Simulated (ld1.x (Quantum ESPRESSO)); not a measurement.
**Probing ld1.x with odd inputs (Ag, TM)**

Aim: generate and test a potential, then make single odd or senseless changes to its input and see how the program answers each.

Method: ld1.x (Quantum ESPRESSO) 7.5, PBEsol, scalar-relativistic.

11 further runs of the same task are left out: 7 that didn't finish, 4 set aside as unsound or not needed.

### Step 1. Starting point

The settings as typed:

| Item | Value |
| --- | --- |
| element | silver (Ag, Z = 47) |
| type | norm-conserving Troullier–Martins (Kleinman–Bylander form) |
| frozen core | [Ar] 3d10 4s2 |
| valence charge | 17 |
| reference configuration | 4p6 4d10 5s0.75 5p0 (charge +0.25) |
| partial waves | 4p (bound): rc 1.10 bohr; 4d (bound): rc 1.35 bohr; 5s (bound): rc 1.90 bohr |
| local potential | the s channel |
| core correction | not asked for |

### Step 2. The input that generates

Ag.in

```
 &input
   title='Ag', zed=47., rel=1, dft='PBESOL', iswitch=3,
   config='[Kr] 4d10 5s0.75 5p0',
   nld=3, rlderiv=2.05, eminld=-6.0, emaxld=5.0, deld=0.02
 /
 &inputp
   pseudotype=2, tm=.true., lloc=0,
   nlcc=.false.,
   file_pseudopw='Ag.UPF', file_wfcaegen='ae.wfc', file_wfcncgen='nc.wfc', file_beta='beta', file_chi='chi'
 /
3
4P  2  1   6.00   0.00  1.10  1.10  0.0
4D  3  2  10.00   0.00  1.35  1.35  0.0
5S  1  0   0.75   0.00  1.90  1.90  0.0
 &test
   configts(1)='4p6 4d10 5s0.75 5p0'
 /
```

Command:

```
$ ld1.x < Ag.in > Ag.out
```

Output in Ag.out (without the banner and most projector matrices):

```text
     Program LD1 v.7.5
     --------------------------- All-electron run ----------------------------

     Ag
     scalar relativistic calculation

     atomic number is 47.00
     dft =PBESOL   lsd =0 sic =0 latt =0  beta=0.20 tr2=1.0E-14
     Exchange-correlation= PBESOL
                           (   1   4  10   8   0   0   0)
     mesh =1237 r(mesh) =  99.46963 a.u. xmin = -7.00 dx = 0.01250
     1 Ry =  13.60569312 eV, c = 137.03599908

     n l     nl                  e(Ry)          e(Ha)          e(eV)
     1 0     1S 1( 2.00)     -1860.8539      -930.4270    -25318.2071
     2 0     2S 1( 2.00)      -274.1192      -137.0596     -3729.5817
     2 1     2P 1( 6.00)      -245.9360      -122.9680     -3346.1297
     3 0     3S 1( 2.00)       -50.3486       -25.1743      -685.0271
     3 1     3P 1( 6.00)       -41.0935       -20.5467      -559.1050
     4 0     4S 1( 2.00)        -7.1208        -3.5604       -96.8836
     4 1     4P 1( 6.00)        -4.4420        -2.2210       -60.4371
     3 2     3D 1(10.00)       -26.4874       -13.2437      -360.3801
     4 2     4D 1(10.00)        -0.6887        -0.3443        -9.3696
     5 0     5S 1( 0.75)        -0.4432        -0.2216        -6.0294
     5 1     5P 1( 0.00)        -0.1399        -0.0700        -1.9036

     final scf error:  7.9E-15 reached in  26 iterations

     Etot =  -10626.914183 Ry,   -5313.457092 Ha, -144586.533220 eV

     Ekin =   11039.474269 Ry,    5519.737134 Ha,  150199.699139 eV
     Encl =  -25686.609435 Ry,  -12843.304717 Ha, -349484.125340 eV
     Eh   =    4313.190359 Ry,    2156.595180 Ha,   58683.944409 eV
     Exc  =    -292.969376 Ry,    -146.484688 Ha,   -3986.051428 eV

     normalization and overlap integrals

     s(1S/1S) =  1.000000  <r> =   0.0311  <r2> =    0.0013  r(max) =   0.0202
     s(2S/2S) =  1.000000  <r> =   0.1350  <r2> =    0.0215  r(max) =   0.1136
     s(2P/2P) =  1.000000  <r> =   0.1177  <r2> =    0.0169  r(max) =   0.0907
     s(3S/3S) =  1.000000  <r> =   0.3688  <r2> =    0.1556  r(max) =   0.3328
     s(3P/3P) =  1.000000  <r> =   0.3678  <r2> =    0.1571  r(max) =   0.3246
     s(4S/4S) =  1.000000  <r> =   0.9120  <r2> =    0.9433  r(max) =   0.8186
     s(4P/4P) =  1.000000  <r> =   1.0012  <r2> =    1.1508  r(max) =   0.8714
     s(3D/3D) =  1.000000  <r> =   0.3459  <r2> =    0.1426  r(max) =   0.2725
     s(4D/4D) =  1.000000  <r> =   1.4111  <r2> =    2.4709  r(max) =   1.0381
     s(5S/5S) =  1.000000  <r> =   3.0355  <r2> =   10.6751  r(max) =   2.4592
     s(5P/5P) =  1.000000  <r> =   4.6204  <r2> =   25.4936  r(max) =   3.4898

     ------------------------ End of All-electron run ------------------------

     --------------------- Generating NC pseudopotential ---------------------

      Generating local pot.: lloc=0, matching radius rcloc =   1.9000

      Wfc   4P  rcut= 1.105  Using Troullier-Martins method

      Wfc   4D  rcut= 1.350  Using Troullier-Martins method

     ------------------- End of pseudopotential generation -------------------

     [... the all-electron block is printed once more ...]


     Computing logarithmic derivative in   2.05160
     Message from routine run_pseudo:
     Warning: convergence not achieved
     Computing logarithmic derivative in   2.05160
     Computing the partial wave expansion
       no projector for channel:   0
     R is outside the sphere for l=    1 j= 0.00
     R is outside the sphere for l=    2 j= 0.00

     ---------------------- Testing the pseudopotential ----------------------

     Ag
     scalar relativistic calculation

     atomic number is 47.00   valence charge is 17.00
     dft =PBESOL   lsd =0 sic =0 latt =0  beta=0.20 tr2=1.0E-14
     mesh =1237 r(mesh) =  99.46963 xmin = -7.00 dx = 0.01250

     n l     nl             e AE (Ry)        e PS (Ry)    De AE-PS (Ry)
     2 1     4P   1( 6.00)       -4.44204       -4.44212        0.00008
     3 2     4D   1(10.00)       -0.68866       -0.68866        0.00000
     1 0     5S   1( 0.75)       -0.44315       -0.44315       -0.00000
     3 1     5P   1( 0.00)       -0.13991       -0.10887       -0.03104  !

     eps = 6.2E-11  iter =201

     Etot =  -10626.914183 Ry,   -5313.457092 Ha, -144586.533220 eV
     Etotps =  -221.793965 Ry,    -110.896983 Ha,   -3017.660628 eV

     Ekin =     100.784085 Ry,      50.392043 Ha,    1371.237336 eV
     Encl =    -352.482991 Ry,    -176.241495 Ha,   -4795.775406 eV
     Ehrt =     194.994186 Ry,      97.497093 Ha,    2653.031055 eV
     Ecxc =     -22.922819 Ry,     -11.461409 Ha,    -311.880836 eV
     Epseu=    -142.166427 Ry,     -71.083213 Ha,   -1934.272778 eV

     ---------------------- End of pseudopotential test ----------------------
```

It took 3.7 s on 1 thread, shared host. This counts the later configuration tests of the new file too.

All-electron and pseudo partial waves u(r) = r·R(r), from the program's wave files:

```csv
r (bohr),4p AE,4p PS,4d AE,4d PS
0.095,0.3268,0.0233,-0.1980,0.0043
0.190,-0.3790,0.0929,-0.4354,0.0329
0.285,-0.6133,0.2075,-0.3887,0.1021
0.380,-0.3171,0.3638,-0.1539,0.2149
0.475,0.1616,0.5530,0.1347,0.3600
0.570,0.5977,0.7561,0.3985,0.5162
0.665,0.9060,0.9423,0.6058,0.6598
0.760,1.0789,1.0767,0.7509,0.7734
0.855,1.1404,1.1362,0.8399,0.8489
0.950,1.1233,1.1225,0.8842,0.8878
1.045,1.0567,1.0567,0.8954,0.8966
1.140,0.9633,0.9633,0.8834,0.8836
1.235,0.8587,0.8587,0.8560,0.8560
1.330,0.7531,0.7531,0.8190,0.8190
1.425,0.6524,0.6524,0.7765,0.7765
1.520,0.5599,0.5599,0.7314,0.7314
1.615,0.4771,0.4771,0.6857,0.6857
1.710,0.4042,0.4042,0.6405,0.6405
1.805,0.3409,0.3409,0.5968,0.5968
1.900,0.2865,0.2865,0.5549,0.5549
1.995,0.2400,0.2400,0.5153,0.5153
2.090,0.2006,0.2006,0.4780,0.4780
2.185,0.1673,0.1673,0.4430,0.4430
2.280,0.1393,0.1393,0.4104,0.4104
2.375,0.1158,0.1158,0.3800,0.3800
2.470,0.0962,0.0962,0.3517,0.3517
```

### Step 3. Testing the new file in other configurations

Ag.test.in

```
 &input
   title='Ag', zed=47., rel=1, dft='PBESOL', iswitch=2,
   config='[Kr] 4d10 5s0.75 5p0'
 /
 &test
   file_pseudo='Ag.UPF', nconf=8,
   configts(1)='4p6 4d10 5s0.75 5p0',
   configts(2)='4p6 4d10 5s1 5p0',
   configts(3)='4p6 4d10 5s0 5p0',
   configts(4)='4p6 4d9 5s0 5p0',
   configts(5)='4p6 4d9 5s1 5p1',
   configts(6)='4p6 4d7 5s0 5p0',
   configts(7)='4p6 4d8 5s0 5p0',
   configts(8)='4p6 4d10 5s0.5 5p0'
 /
```

Command:

```
$ ld1.x < Ag.test.in > Ag.test.out
```

Ag.test.out, the pseudopotential blocks, each with the warnings that came before it:

```text
     Warning: convergence not achieved
     ---------------------- Testing the pseudopotential ----------------------

     Ag
     scalar relativistic calculation

     atomic number is 47.00   valence charge is 17.00
     dft =PBESOL   lsd =0 sic =0 latt =0  beta=0.20 tr2=1.0E-14
     mesh =1237 r(mesh) =  99.46963 xmin = -7.00 dx = 0.01250

     n l     nl             e AE (Ry)        e PS (Ry)    De AE-PS (Ry)
     2 1     4P   1( 6.00)       -4.44204       -4.44212        0.00008
     3 2     4D   1(10.00)       -0.68866       -0.68866        0.00000
     1 0     5S   1( 0.75)       -0.44315       -0.44315       -0.00000
     3 1     5P   1( 0.00)       -0.13991       -0.10887       -0.03104  !

     eps = 2.3E-10  iter =201

     Etot =  -10626.914183 Ry,   -5313.457092 Ha, -144586.533219 eV
     Etotps =  -221.793965 Ry,    -110.896983 Ha,   -3017.660628 eV

     Ekin =     100.784085 Ry,      50.392043 Ha,    1371.237336 eV
     Encl =    -352.482991 Ry,    -176.241495 Ha,   -4795.775406 eV
     Ehrt =     194.994186 Ry,      97.497093 Ha,    2653.031055 eV
     Ecxc =     -22.922819 Ry,     -11.461409 Ha,    -311.880836 eV
     Epseu=    -142.166427 Ry,     -71.083213 Ha,   -1934.272778 eV

     ---------------------- End of pseudopotential test ----------------------

     Warning: convergence not achieved
     ---------------------- Testing the pseudopotential ----------------------

     Ag
     scalar relativistic calculation

     atomic number is 47.00   valence charge is 17.00
     dft =PBESOL   lsd =0 sic =0 latt =0  beta=0.20 tr2=1.0E-14
     mesh =1237 r(mesh) =  99.46963 xmin = -7.00 dx = 0.01250

     n l     nl             e AE (Ry)        e PS (Ry)    De AE-PS (Ry)
     2 1     4P   1( 6.00)       -4.30063       -4.30177        0.00114
     3 2     4D   1(10.00)       -0.54776       -0.54821        0.00045
     1 0     5S   1( 1.00)       -0.32490       -0.32473       -0.00016
     3 1     5P   1( 0.00)       -0.04913       -0.02790       -0.02123  !

     eps = 6.2E-11  iter =201

     Etot =  -10627.010055 Ry,   -5313.505027 Ha, -144587.837622 eV
     Etotps =  -221.889836 Ry,    -110.944918 Ha,   -3018.965015 eV
     dEtot_ae =      -0.095872 Ry
     dEtot_ps =      -0.095871 Ry,   Delta E=      -0.000001 Ry

     Ekin =     100.603768 Ry,      50.301884 Ha,    1368.783998 eV
     Encl =    -354.968494 Ry,    -177.484247 Ha,   -4829.592391 eV
     Ehrt =     197.370129 Ry,      98.685065 Ha,    2685.357414 eV
     Ecxc =     -23.000824 Ry,     -11.500412 Ha,    -312.942151 eV
     Epseu=    -141.894416 Ry,     -70.947208 Ha,   -1930.571884 eV

     ---------------------- End of pseudopotential test ----------------------

     ---------------------- Testing the pseudopotential ----------------------

     Ag
     scalar relativistic calculation

     atomic number is 47.00   valence charge is 17.00
     dft =PBESOL   lsd =0 sic =0 latt =0  beta=0.20 tr2=1.0E-14
     mesh =1237 r(mesh) =  99.46963 xmin = -7.00 dx = 0.01250

     n l     nl             e AE (Ry)        e PS (Ry)    De AE-PS (Ry)
     2 1     4P   1( 6.00)       -4.90698       -4.90392       -0.00305
     3 2     4D   1(10.00)       -1.14970       -1.14866       -0.00104
     1 0     5S   1( 0.00)       -0.82558       -0.82665        0.00107
     3 1     5P   1( 0.00)       -0.45342       -0.39412       -0.05929  !

     eps = 1.1E-15  iter =  7

     Etot =  -10626.440783 Ry,   -5313.220392 Ha, -144580.092288 eV
     Etotps =  -221.320136 Ry,    -110.660068 Ha,   -3011.213855 eV
     dEtot_ae =       0.473400 Ry
     dEtot_ps =       0.473829 Ry,   Delta E=      -0.000429 Ry

     Ekin =     101.429322 Ry,      50.714661 Ha,    1380.016228 eV
     Encl =    -344.297301 Ry,    -172.148651 Ha,   -4684.403427 eV
     Ehrt =     187.400013 Ry,      93.700007 Ha,    2549.707072 eV
     Ecxc =     -22.672418 Ry,     -11.336209 Ha,    -308.473964 eV
     Epseu=    -143.179752 Ry,     -71.589876 Ha,   -1948.059764 eV

     ---------------------- End of pseudopotential test ----------------------

     ---------------------- Testing the pseudopotential ----------------------

     Ag
     scalar relativistic calculation

     atomic number is 47.00   valence charge is 17.00
     dft =PBESOL   lsd =0 sic =0 latt =0  beta=0.20 tr2=1.0E-14
     mesh =1237 r(mesh) =  99.46963 xmin = -7.00 dx = 0.01250

     n l     nl             e AE (Ry)        e PS (Ry)    De AE-PS (Ry)
     2 1     4P   1( 6.00)       -5.94656       -5.96699        0.02043  !
     3 2     4D   1( 9.00)       -2.12305       -2.13642        0.01337  !
     1 0     5S   1( 0.00)       -1.52198       -1.52486        0.00287
     3 1     5P   1( 0.00)       -1.04282       -0.92316       -0.11966  !

     eps = 2.6E-15  iter = 10

     Etot =  -10624.815478 Ry,   -5312.407739 Ha, -144557.978885 eV
     Etotps =  -219.689276 Ry,    -109.844638 Ha,   -2989.024877 eV
     dEtot_ae =       2.098705 Ry
     dEtot_ps =       2.104689 Ry,   Delta E=      -0.005984 Ry

     Ekin =      99.015061 Ry,      49.507531 Ha,    1347.168536 eV
     Encl =    -327.873224 Ry,    -163.936612 Ha,   -4460.942465 eV
     Ehrt =     171.333946 Ry,      85.666973 Ha,    2331.117085 eV
     Ecxc =     -21.678021 Ry,     -10.839010 Ha,    -294.944501 eV
     Epseu=    -140.487038 Ry,     -70.243519 Ha,   -1911.423532 eV

     ---------------------- End of pseudopotential test ----------------------

     Warning: convergence not achieved
     ---------------------- Testing the pseudopotential ----------------------

     Ag
     scalar relativistic calculation

     atomic number is 47.00   valence charge is 17.00
     dft =PBESOL   lsd =0 sic =0 latt =0  beta=0.20 tr2=1.0E-14
     mesh =1237 r(mesh) =  99.46963 xmin = -7.00 dx = 0.01250

     n l     nl             e AE (Ry)        e PS (Ry)    De AE-PS (Ry)
     2 1     4P   1( 6.00)       -4.73019       -4.80732        0.07713  !
     3 2     4D   1( 9.00)       -0.92004       -0.98628        0.06625  !
     1 0     5S   1( 1.00)       -0.49902       -0.53514        0.03612  !
     3 1     5P   1( 1.00)       -0.15307       -0.13290       -0.02016  !

     eps = 8.9E-11  iter =201

     Etot =  -10626.377435 Ry,   -5313.188717 Ha, -144579.230389 eV
     Etotps =  -221.205057 Ry,    -110.602528 Ha,   -3009.648119 eV
     dEtot_ae =       0.536748 Ry
     dEtot_ps =       0.588909 Ry,   Delta E=      -0.052160 Ry

     Ekin =      98.439022 Ry,      49.219511 Ha,    1339.331131 eV
     Encl =    -347.940853 Ry,    -173.970427 Ha,   -4733.976473 eV
     Ehrt =     189.703145 Ry,      94.851573 Ha,    2581.042776 eV
     Ecxc =     -22.332164 Ry,     -11.166082 Ha,    -303.844569 eV
     Epseu=    -139.074207 Ry,     -69.537104 Ha,   -1892.200984 eV

     ---------------------- End of pseudopotential test ----------------------

     ---------------------- Testing the pseudopotential ----------------------

     Ag
     scalar relativistic calculation

     atomic number is 47.00   valence charge is 17.00
     dft =PBESOL   lsd =0 sic =0 latt =0  beta=0.20 tr2=1.0E-14
     mesh =1237 r(mesh) =  99.46963 xmin = -7.00 dx = 0.01250

     n l     nl             e AE (Ry)        e PS (Ry)    De AE-PS (Ry)
     2 1     4P   1( 6.00)       -8.37743       -8.46590        0.08847  !
     3 2     4D   1( 7.00)       -4.40111       -4.45816        0.05705  !
     1 0     5S   1( 0.00)       -3.15075       -3.19127        0.04052  !
     3 1     5P   1( 0.00)       -2.49306       -2.21148       -0.28158  !

     eps = 6.1E-15  iter =  9

     Etot =  -10618.356719 Ry,   -5309.178360 Ha, -144470.102990 eV
     Etotps =  -213.160337 Ry,    -106.580168 Ha,   -2900.194127 eV
     dEtot_ae =       8.557464 Ry
     dEtot_ps =       8.633629 Ry,   Delta E=      -0.076165 Ry

     Ekin =      91.172745 Ry,      45.586373 Ha,    1240.468390 eV
     Encl =    -290.993244 Ry,    -145.496622 Ha,   -3959.164785 eV
     Ehrt =     137.045741 Ry,      68.522871 Ha,    1864.602296 eV
     Ecxc =     -19.184023 Ry,      -9.592012 Ha,    -261.011930 eV
     Epseu=    -131.201555 Ry,     -65.600778 Ha,   -1785.088099 eV

     ---------------------- End of pseudopotential test ----------------------

     ---------------------- Testing the pseudopotential ----------------------

     Ag
     scalar relativistic calculation

     atomic number is 47.00   valence charge is 17.00
     dft =PBESOL   lsd =0 sic =0 latt =0  beta=0.20 tr2=1.0E-14
     mesh =1237 r(mesh) =  99.46963 xmin = -7.00 dx = 0.01250

     n l     nl             e AE (Ry)        e PS (Ry)    De AE-PS (Ry)
     2 1     4P   1( 6.00)       -7.11152       -7.16440        0.05288  !
     3 2     4D   1( 8.00)       -3.21369       -3.24810        0.03441  !
     1 0     5S   1( 0.00)       -2.30154       -2.31508        0.01354  !
     3 1     5P   1( 0.00)       -1.72883       -1.53545       -0.19339  !

     eps = 1.0E-14  iter =  9

     Etot =  -10622.156167 Ry,   -5311.078084 Ha, -144521.797113 eV
     Etotps =  -217.006122 Ry,    -108.503061 Ha,   -2952.518707 eV
     dEtot_ae =       4.758016 Ry
     dEtot_ps =       4.787843 Ry,   Delta E=      -0.029827 Ry

     Ekin =      95.570300 Ry,      47.785150 Ha,    1300.300176 eV
     Encl =    -309.956643 Ry,    -154.978321 Ha,   -4217.174964 eV
     Ehrt =     154.337208 Ry,      77.168604 Ha,    2099.864687 eV
     Ecxc =     -20.500378 Ry,     -10.250189 Ha,    -278.921857 eV
     Epseu=    -136.456609 Ry,     -68.228305 Ha,   -1856.586750 eV

     ---------------------- End of pseudopotential test ----------------------

     Warning: convergence not achieved
     ---------------------- Testing the pseudopotential ----------------------

     Ag
     scalar relativistic calculation

     atomic number is 47.00   valence charge is 17.00
     dft =PBESOL   lsd =0 sic =0 latt =0  beta=0.20 tr2=1.0E-14
     mesh =1237 r(mesh) =  99.46963 xmin = -7.00 dx = 0.01250

     n l     nl             e AE (Ry)        e PS (Ry)    De AE-PS (Ry)
     2 1     4P   1( 6.00)       -4.59070       -4.58970       -0.00100
     3 2     4D   1(10.00)       -0.83643       -0.83601       -0.00041
     1 0     5S   1( 0.50)       -0.56645       -0.56670        0.00025
     3 1     5P   1( 0.00)       -0.23895       -0.19872       -0.04023  !

     eps = 1.8E-11  iter =201

     Etot =  -10626.788108 Ry,   -5313.394054 Ha, -144584.817875 eV
     Etotps =  -221.667833 Ry,    -110.833917 Ha,   -3015.944517 eV
     dEtot_ae =       0.126075 Ry
     dEtot_ps =       0.126132 Ry,   Delta E=      -0.000056 Ry

     Ekin =     100.982874 Ry,      50.491437 Ha,    1373.941988 eV
     Encl =    -349.867370 Ry,    -174.933685 Ha,   -4760.188074 eV
     Ehrt =     192.531280 Ry,      96.265640 Ha,    2619.521508 eV
     Ecxc =     -22.841583 Ry,     -11.420792 Ha,    -310.775572 eV
     Epseu=    -142.473033 Ry,     -71.236517 Ha,   -1938.444367 eV

     ---------------------- End of pseudopotential test ----------------------
```

The tests as a table, with energies relative to 4p6 4d10 5s0.75 5p0. A star marks tests that logged a warning.

| valence configuration | charge | ΔE all-electron (eV) | error AE − PS (meV) |
| --- | --- | --- | --- |
| 4p6 4d10 5s1 5p0 * | 0 | -1.304 | 0.0 |
| 4p6 4d10 5s0 5p0 | +1 | 6.441 | -5.8 |
| 4p6 4d9 5s0 5p0 | +2 | 28.554 | -81 |
| 4p6 4d9 5s1 5p1 * | 0 | 7.303 | -710 |
| 4p6 4d7 5s0 5p0 | +4 | 116.430 | -1036 |
| 4p6 4d8 5s0 5p0 | +3 | 64.736 | -406 |
| 4p6 4d10 5s0.5 5p0 * | +0.5 | 1.715 | -0.8 |

(Continued in part 2 of 2.)
